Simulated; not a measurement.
**At (hcp): a single-point run**

Aim: a sound single-point run of At (hcp). The structure is shown as the input types it.

Method: DFT r2SCAN, scalar-relativistic, plane waves, PAW.

1 further run of the same task is left out (set aside as unsound or not needed).

## (1) The system as given

The structure is hexagonal, space group P6_3/mmc (No. 194). The conventional cell has a = 3.518 Å, b = 3.518 Å, c = 8.463 Å, α = 90.00°, β = 90.00°, γ = 120.00°. At (site symmetry -6m2) has 6 At at 3.52 Å as nearest neighbours.

As a file:

```
CELL_PARAMETERS angstrom
3.51839 0.00000 0.00000
-1.75920 3.04702 0.00000
0.00000 0.00000 8.46318
ATOMIC_POSITIONS crystal
At 0.33333 0.66667 0.75000
At 0.66667 0.33333 0.25000
```

## (2) The calculation

File input.yaml:

```yaml
crystal:
  lattice:
    - [3.51839283797, 1.077350070808e-10, 0.0]
    - [-1.759196419079, 3.047017578122, 0.0]
    - [0.0, 0.0, 8.4631756096]
  atoms:
    - { symbol: At, position: [0.3333333333333, 0.6666666666667, 0.75] }
    - { symbol: At, position: [0.6666666666667, 0.3333333333333, 0.25] }
basis:
  ecutwfc: 600
  ecutrho_ratio: 5
kpoints:
  mp_grid: { grid: [14, 14, 6] }
hamiltonian:
  xc: r2scan
scf:
  occupations: { method: gaussian, width: 0.05 }
  mixing_beta: 0.3
  max_iter: 75
output:
  forces: true
  stress: true
```

Started as:

```bash
> dft run input.yaml --threads 2 --pin off --max-ram 3072MiB --backend cpu --events-out ev --progress --plain --runs-dir out
```

The log of the run:

```text
Error: YAML parse error: error: line 18 column 3: unknown field `mixing_beta`, expected one of max_iter, algorithm, n_extra_bands, self_checks, convergence, lower_state_search, omitted_lower_state_checks, lower_solution_reach, mixing, occupations, eigensolver, initial_density, exx
  --> <input>:18:3
   |
16 | scf:
17 |   occupations: { method: gaussian, width: 0.05 }
18 |   mixing_beta: 0.3
   |   ^ unknown field `mixing_beta`, expected one of max_iter, algorithm, n_extra_bands, self_checks, convergence, lower_state_search, omitted_lower_state_checks, lower_solution_reach, mixing, occupations, eigensolver, initial_density, exx
19 |   max_iter: 75
20 | output:
   |
```

It took 0.03 s on 2 threads of Arm Neoverse N1, shared host; peak memory 0.021 GiB.

## (3) What went wrong

The program refused the input before any cycle. The line that matters: «line 18 column 3: unknown field `mixing_beta`, expected one of max_iter, algorithm, n_extra_bands, self_checks, convergence, ...»

In the input, scf.mixing_beta is 0.3; scf.max_iter is 75. The input holds a keyword that this program doesn't have at that place; such names come from other codes or other sections.

Remedy: delete scf.mixing_beta and scf.max_iter.

## (4) Again, with the input mended

Besides the cure, the input differs in kpoints.band_path, scf.n_extra_bands, output requests.

File input.yaml:

```yaml
crystal:
  lattice:
    - [3.518392838, 1.0e-10, 0.0]
    - [-1.7591964191, 3.0470175781, 0.0]
    - [0.0, 0.0, 8.4631756096]
  atoms:
    - { symbol: At, position: [0.3333333333, 0.6666666667, 0.75] }
    - { symbol: At, position: [0.6666666667, 0.3333333333, 0.25] }
basis:
  ecutwfc: 600
  ecutrho_ratio: 5
kpoints:
  mp_grid: { grid: [14, 14, 6] }
  band_path:
    path:
      - [[0.0, 0.0, 0.0], [0.5, 0.0, 0.0], [0.33333333, 0.33333333, 0.0], [0.0, 0.0, 0.0], [0.0, 0.0, 0.5], [0.5, 0.0, 0.5], [0.33333333, 0.33333333, 0.5], [0.0, 0.0, 0.5]]
      - [[0.5, 0.0, 0.5], [0.5, 0.0, 0.0]]
      - [[0.33333333, 0.33333333, 0.5], [0.33333333, 0.33333333, 0.0]]
    npoints: 14
hamiltonian:
  xc: r2scan
scf:
  occupations: { method: gaussian, width: 0.05 }
  n_extra_bands: 10
output:
  forces: true
  stress: true
  eigenvalues: true
  populations: true
  dos: { projected: true, de: 0.02, nscf_kmesh: { grid: [21, 21, 9] } }
  bader: true
  write_density: true
  write_potential: true
  elf: true
  volumetric_format: npy
```

Started as:

```bash
> dft run input.yaml --threads 2 --pin off --max-ram 3072MiB --backend cpu --events-out ev --progress --plain --runs-dir out
```

From the output:

```text
[...]
Basis set: ecut = 600 eV, 2967 PW (Γ), exchange–correlation on 128×128×320 points (64 copies of the dense FFT grid, shifted against one another)
[...]
k-points: 96 of 1176
[...]
SCF iter   1: F=—  HF=-35532.087259 eV  |F-HF|=—  |Δ(HF+E_count)|=         —  Δρ=1.15e-2  dr2=1.53e-1  dr2_τ=6.95e-3  ethr=3.08e-4  ⟨swp⟩=3.1  Hψ=19729  notcnv=0
preconditioner: auto → LDOS  [metal: Δε(μ)=0.018 eV  Ē_g=14.402 eV  σ=0.050 eV  W_gap=0.20  n_scr=24 (ndim 8)  ℏωp=14.6 eV  f_vac=0.212  D(μ)=2.43/eV (n_scr^D=22)  β→1.0]
SCF iter   2: F=—  HF=-35532.035725 eV  |F-HF|=—  |Δ(HF+E_count)|=   5.15e-2  Δρ=3.54e-3  dr2=7.14e-3  dr2_τ=2.41e-3  ethr=3.05e-4  ⟨swp⟩=3.9  Hψ=6952  notcnv=0  defer=8
[...]
SCF iter   6: F=—  HF=-35532.038993 eV  |F-HF|=—  |Δ(HF+E_count)|=   1.09e-6  Δρ=1.27e-5  dr2=1.42e-7  dr2_τ=8.62e-9  ethr=1.13e-8  ⟨swp⟩=2.0  Hψ=4752  notcnv=0  defer=202
SCF iter   7: F=-35532.038993 eV  HF=-35532.038993 eV  |F-HF|=2.80e-9  |Δ(HF+E_count)|=   1.35e-7  Δρ=1.84e-6  dr2=1.81e-9  dr2_τ=4.11e-10  ethr=2.00e-10  ⟨swp⟩=14.6  Hψ=25462  notcnv=0
[...]
SCF converged after 7 iterations
Free energy (F): -35532.038993 eV
[...]
E sigma→0 (E₀):  -35532.037413 eV
[...]
Fermi energy:    7.299262 eV
[...]
  P = ⅓ Tr σ = -0.0205 GPa (-0.205 kbar)
[...]
```

Wall time 2.4 min (2 threads of Arm Neoverse N1, shared host); peak memory 1.1 GiB.

Density in a lattice plane of the grid's cell (edges 3.52 and 8.46 Å, at 0.333 of the third edge), which holds At.

Values in e/Å³, 12 rows by 6 columns:
```
 0.06  0.08  0.06  0.03  0.02  0.03
 0.24  0.36  0.24  0.10  0.05  0.10
 0.43  0.72  0.42  0.16  0.08  0.16
 0.24  0.36  0.24  0.10  0.06  0.10
 0.06  0.08  0.06  0.03  0.02  0.03
 0.02  0.02  0.02  0.02  0.03  0.02
 0.06  0.03  0.06  0.16  0.23  0.16
 0.24  0.09  0.24  1.18  3.91  1.17
 0.42  0.15  0.42  6.69 34.27  6.66
 0.24  0.09  0.24  1.17  3.78  1.17
 0.06  0.03  0.06  0.16  0.24  0.16
 0.02  0.02  0.02  0.02  0.03  0.02
```
Columns run along the first of these edges and rows up along the second, over one cell in 6 and 12 even steps from the bottom left corner. Atoms in the plane (fractional): At at (0.67, 0.25).

ELF in the same plane.

Ten even steps from ' ' (0.01) to '@' (0.76):
```
..::--..            
**##%%**--..      ::
##%%%%%%**::    ..++
##****##**--....::**
**++++****==....--**
##****##**--....::**
##%%%%%%**::    ..++
**##%%**--..      ::
..----::            
            ....    
..      --##%%@@##++
**..  ==%%@@@@@@@@@@
##--::**%%**++++**%%
##==--****++++==**++
**==--**++**..  ==++
##==--****++++==++++
##--::**%%**++++**%%
**..  ==%%@@@@@@@@@@
..      --##%%@@##==
              ..    
```
Columns run along the first of these edges and rows up along the second, over one cell in 10 and 20 even steps from the bottom left corner. Atoms in the plane (fractional): At at (0.67, 0.25).

Both are smooth fields of the valence electrons: close to the nuclei they are not physical.

Maxima of ELF outside the ion cores: 0.79 beside At, off the lines to its neighbours, 1.4 Å from At; 0.49 in the shell around At, 0.6 Å from At.

## (5) Summary of results

| quantity | value |
| --- | --- |
| first try | refused |
| cause | a key that the program doesn't have there |
| second try | converged, 7 SCF cycles |
| energy (zero set by the potentials) | -35532.0390 eV |
| pressure | -0.02 GPa |
| gap on the mesh | none (metal on this mesh) |
| largest force | 0.000 eV/Å |

What this shows: With the input mended the run converges in 7 SCF cycles.
